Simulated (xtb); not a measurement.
# CH5ClSeSn (SMILES C[Se][SnH2][Cl]): GFN2-xTB

Aim: a single-point energy of CH5ClSeSn. 

Program for the calculation: xtb 6.7.1.

6 further runs of the same task are left out: 6 set aside as unsound or not needed.

## 1. The molecule

The species is CH5ClSeSn (9 atoms), meant as a singlet with charge 0. SMILES: `C[Se][SnH2][Cl]`. The coordinates come from a PBE0-D4/def2-TZVP relaxation. This is one conformer, not always the lowest.

Bond lengths: C1–Se2 1.960 Å, Se2–Sn3 2.501 Å, Sn3–Cl4 2.342 Å, C1–H5 1.089 Å, C1–H6 1.088 Å, C1–H7 1.088 Å, Sn3–H8 1.704 Å, Sn3–H9 1.700 Å. Some angles: C1–Se2–Sn3 96.2°, Se2–Sn3–Cl4 107.3°, Se2–C1–H5 105.9°, Se2–C1–H6 110.0°, Se2–C1–H7 110.7°, Se2–Sn3–H8 112.1°, Se2–Sn3–H9 110.5°, Cl4–Sn3–H8 103.8°, Cl4–Sn3–H9 107.5°, H5–C1–H6 109.6°.

## 2. The energy at GFN2-xTB

Input file xtb.inp:

```
$scc
   broydamp=0.1
$end
```

Input file geom.xyz:

```xyz
9

C     -0.973300     0.663300    -1.206500
Se    -0.683000    -1.224600    -0.765200
Sn     0.790200    -0.815100     1.214000
Cl     2.633500     0.420600     0.465900
H     -1.575900     0.667700    -2.113100
H     -0.020600     1.152100    -1.398300
H     -1.514100     1.165700    -0.407300
H      0.054200     0.209000     2.360100
H      1.377400    -2.284800     1.833400
```

Launch:

```sh
$ xtb geom.xyz -c 0 --input xtb.inp --sp --gfn 2 | tee run.log
```

What it wrote:

```text
* xtb version 6.7.1
[...]
          :  # basis functions                  39          :
[...]
          :  # electrons                        26          :
[...]
          :  Hamiltonian                  GFN2-xTB          :
[...]
          :  net charge                          0          :
          :  unpaired electrons                  0          :
[...]
   *** convergence criteria satisfied after 19 iterations ***
[...]
         ::                     SUMMARY                     ::
         :::::::::::::::::::::::::::::::::::::::::::::::::::::
         :: total energy             -14.560524007314 Eh    ::
         :: gradient norm              0.014797752124 Eh/a0 ::
         :: HOMO-LUMO gap              2.578885785919 eV    ::
         ::.................................................::
         :: SCC energy               -14.625894235281 Eh    ::
         :: -> isotropic ES            0.005070528614 Eh    ::
         :: -> anisotropic ES          0.001346087180 Eh    ::
         :: -> anisotropic XC          0.004472016891 Eh    ::
         :: -> dispersion             -0.006869436504 Eh    ::
         :: repulsion energy           0.065370227967 Eh    ::
         :: add. restraining           0.000000000000 Eh    ::
         :: total charge               0.000000000000 e     ::
         :::::::::::::::::::::::::::::::::::::::::::::::::::::
[...]
        13        2.0000           -0.3842105             -10.4549 (HOMO)
        14                         -0.2894382              -7.8760 (LUMO)
[...]
     #   Z          covCN         q      C6AA      α(0)
     1   6 C        3.745    -0.068    21.882     6.673
     2  34 Se       1.850    -0.183   241.900    27.102
     3  50 Sn       3.547     0.249   323.295    32.875
     4  17 Cl       0.807    -0.219   105.947    15.746
     5   1 H        0.925     0.070     2.085     2.258
     6   1 H        0.925     0.068     2.113     2.273
     7   1 H        0.925     0.059     2.211     2.325
     8   1 H        0.926     0.012     2.857     2.643
     9   1 H        0.927     0.012     2.853     2.641
[...]
     #   Z sym  total        # sym  WBO       # sym  WBO       # sym  WBO
 ---------------------------------------------------------------------------
     1   6 C    3.981 --     2 Se   1.048     7 H    0.975     6 H    0.974
                             5 H    0.967
     2  34 Se   2.239 --     1 C    1.048     3 Sn   0.727     8 H    0.159
                             9 H    0.149
     3  50 Sn   3.006 --     4 Cl   0.975     2 Se   0.727     9 H    0.649
                             8 H    0.639
     4  17 Cl   1.240 --     3 Sn   0.975
     5   1 H    0.992 --     1 C    0.967
     6   1 H    0.995 --     1 C    0.974
     7   1 H    0.997 --     1 C    0.975
     8   1 H    1.000 --     3 Sn   0.639     2 Se   0.159     9 H    0.115
     9   1 H    0.996 --     3 Sn   0.649     2 Se   0.149     8 H    0.115
 ---------------------------------------------------------------------------
[...]
molecular dipole:
                 x           y           z       tot (Debye)
 q only:       -0.701       0.097       0.392
   full:       -0.664       0.356       0.308       2.070
molecular quadrupole (traceless):
[...]
          | TOTAL ENERGY              -14.560524007314 Eh   |
          | GRADIENT NORM               0.014797752124 Eh/α |
          | HOMO-LUMO GAP               2.578885785919 eV   |
           -------------------------------------------------
[...]
```

Standard error:

```text
normal termination of xtb
```

Run time: 0.11 s. Hardware: 1 thread of Intel Xeon at 2.50GHz (Skylake/Cascade Lake), shared host.

## 3. What came out

At GFN2-xTB:

| quantity | value |
| --- | --- |
| total energy | -14.56052 Eh |
| dipole moment | 2.07 D |
| HOMO energy | -10.45 eV |
| LUMO energy | -7.88 eV |
| HOMO–LUMO gap | 2.58 eV |
| dispersion energy | -18.04 kJ/mol |
| mean polarisability (D4 model) | 94.5 bohr³ |

Mulliken charges run from -0.22 on Cl4 to +0.25 on Sn3.
